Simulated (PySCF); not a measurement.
# C6N6Ni (-2): ligand-field states, part 3 of 3

PySCF 2.14.0. Atoms count from 0. Earlier steps stand in the parts before.

## Step 8: Ligand-field states: state-averaged CASSCF (bond length × 1.09) in water

The job: settings as JSON, then the geometry in Å.

```
{"job": {"kind": "lf", "basis": {"metal": "x2c-TZVPall", "ligand": "x2c-SVPall"}, "nevpt": true, "solvent": "water", "reuse": true}, "charge": -2, "metal": "Ni", "open_shell": "d6"}
Ni     0.000000     0.000000     0.000000
C      0.000000     0.000000     2.049200
N      0.000000     0.000000     3.214200
C      0.000000     0.000000    -2.049200
N      0.000000     0.000000    -3.214200
C      2.049200     0.000000     0.000000
N      3.214200     0.000000     0.000000
C     -2.049200     0.000000     0.000000
N     -3.214200     0.000000     0.000000
C      0.000000     2.049200     0.000000
N      0.000000     3.214200     0.000000
C     -0.000000    -2.049200     0.000000
N     -0.000000    -3.214200     0.000000
```

Level: state-averaged CASSCF of the metal d shell, SC-NEVPT2 on the averaged canonical orbitals, state-interaction spin-orbit coupling.

Output:

```text
basis functions 216, electrons 108, active (6e, 5o)
start from the orbitals of the previous structure
stage 1: DIIS on the effective Fock matrix, level shift 0.30
cycle   1  E = -2067.3302288059  dE = -2.067e+03  max|g| = 4.255e+00
cycle   2  E = -2071.7762724911  dE = -4.446e+00  max|g| = 4.730e-01
cycle   3  E = -2072.0206341754  dE = -2.444e-01  max|g| = 1.184e-01
cycle   4  E = -2072.1654911612  dE = -1.449e-01  max|g| = 2.400e-01
cycle   5  E = -2072.4052995078  dE = -2.398e-01  max|g| = 1.934e-01
cycle   6  E = -2072.5502492308  dE = -1.449e-01  max|g| = 7.890e-02
cycle   7  E = -2072.5274359758  dE =  2.281e-02  max|g| = 9.503e-02
cycle   8  E = -2072.5197199879  dE =  7.716e-03  max|g| = 1.393e-01
cycle   9  E = -2072.4707841960  dE =  4.894e-02  max|g| = 1.707e-01
cycle  10  E = -2072.5276897990  dE = -5.691e-02  max|g| = 8.460e-02
cycle  11  E = -2072.5135333650  dE =  1.416e-02  max|g| = 1.278e-01
cycle  12  E = -2072.4046560050  dE =  1.089e-01  max|g| = 2.844e-01
cycle  13  E = -2072.1968803313  dE =  2.078e-01  max|g| = 3.129e-01
cycle  14  E = -2071.9878473646  dE =  2.090e-01  max|g| = 4.166e-01
cycle  15  E = -2071.8198444516  dE =  1.680e-01  max|g| = 4.358e-01
stage 2: quasi-Newton rotations from the point of smallest gradient
cycle  17  E = -2072.5586003973  dE = -8.351e-03  max|g| = 4.994e-02
cycle  18  E = -2072.5593709301  dE = -7.705e-04  max|g| = 6.302e-02
cycle  19  E = -2072.5617329583  dE = -2.362e-03  max|g| = 7.148e-03
cycle  20  E = -2072.5618033983  dE = -7.044e-05  max|g| = 5.306e-03
cycle  21  E = -2072.5618804116  dE = -7.701e-05  max|g| = 7.535e-04
cycle  22  E = -2072.5618836662  dE = -3.255e-06  max|g| = 2.718e-04
cycle  23  E = -2072.5618841718  dE = -5.057e-07  max|g| = 5.057e-05
cycle  24  E = -2072.5618841841  dE = -1.226e-08  max|g| = 2.429e-05
cycle  25  E = -2072.5618841865  dE = -2.375e-09  max|g| = 3.793e-06
converged average energy = -2072.5618841865

 mult deg   label        CASSCF/cm-1   NEVPT2/cm-1
   1   1   1A1g                0.0           0.0
   1   3   1T1g           -24675.8      106183.7
   3   3   3T1g           -31030.6      109996.3
   3   3   3T2g           -30747.8      142849.9
   3   3   3T2g           -18056.9      143660.2
   1   3   1T2g           -14370.9      153972.7
   1   3   1T2g           -24106.6      156468.3
   5   3   5T2g           -41470.9      157129.9
   3   3   3T2g           -26372.1      159178.1
   3   3   3T1g           -27586.6      159729.2
   1   3   1T2g            -7548.7      163688.0
   3   3   3T1g            -8945.1      176475.8
   3   3   3T1g           -18503.5      177891.6
   3   2   3Eg            -17851.6      178857.7
   1   2   1Eg            -14237.8      179269.5
   1   1   1A1g           -12223.0      181589.1
   1   3   1T1g            -8536.5      184424.5
   1   1   1A2g            -8024.3      184810.5
   1   3   1T2g             4068.9      193099.9
   1   2   1Eg              3874.0      193163.2
   3   1   3A2g             1186.4      198958.3
   5   2   5Eg            -11943.9      199491.0
   1   1   1A1g            19874.2      203691.3
   3   2   3Eg              2056.1      203935.6
   1   2   1Eg             13230.0      209182.7
   1   1   1A1g            40755.5      219199.5
   3   3   3T1g            14540.2      221740.1
   3   2   3Eg             17621.6      221937.9
   3   1   3A1g            15587.0      221982.8
   3   3   3T2g            15460.0      222262.8
   3   1   3A2g            24594.9      223478.8
   1   3   1T2g            21601.5      223766.1
   1   1   1A2g            21282.3      223916.1
   1   2   1Eg             34837.5      224531.5
   1   3   1T1g            24259.2      224851.2
   3   3   3T2g            36310.0      232171.5
   3   3   3T1g            37546.8      233534.0
   1   3   1T1g            42575.7      234172.6
   1   3   1T2g            45382.1      235627.5
   1   1   1A1g           126059.7      400991.9
   1   3   1T2g            99930.6      438430.2
   1   2   1Eg             97786.7      487343.1
   3   3   3T1g            80966.9      510974.2

spin-orbit levels / cm-1
      0.00  x1  1A1g 1.00
 106167.82  x3  1T1g 1.00
 109533.62  x2  3T1g 1.00
 109535.07  x3  3T1g 1.00
 110442.24  x3  3T1g 1.00
 110882.90  x1  3T1g 1.00
 142820.89  x3  3T2g 0.99
 142824.92  x2  3T2g 1.00
 142831.59  x1  3T2g 0.99
 142832.33  x3  3T2g 1.00
 143398.33  x1  3T2g 0.99
 143479.69  x3  3T2g 0.99
 143792.58  x2  3T2g 1.00
 143798.11  x3  3T2g 1.00
 153977.24  x3  1T2g 0.99
 156486.07  x3  1T2g 1.00
 156623.74  x3  5T2g 1.00
 156963.77  x2  5T2g 0.99
 156973.01  x3  5T2g 0.99
 157402.26  x1  5T2g 0.97
 157424.69  x3  5T2g 0.98
 157443.23  x3  5T2g 0.99
 158615.88  x2  3T2g 0.84 3T1g 0.15
 158752.95  x3  3T2g 0.89 3T1g 0.10
 159354.16  x3  3T2g 0.75 3T1g 0.24
```

Run time: 29 s. Hardware: 1 thread of Arm Neoverse V2, shared host; peak memory 0.62 GiB.

Warnings kept with the result: an active orbital is not mainly the metal shell.

An active orbital is only 57 % metal, under the run's own bar for a metal shell, so levels, ζ, ground spin and magnetism of this run may not be those of the metal's shell and are not read here.

## Step 9: Outcome

This closing draws on all 3 parts.

| quantity | value |
| --- | --- |
| ligand-field states | no level gives a usable value |

In words: Steps 2, 3, 4, 5, 6, 7, 8 are set aside: its active space failed the test for the metal's shell.
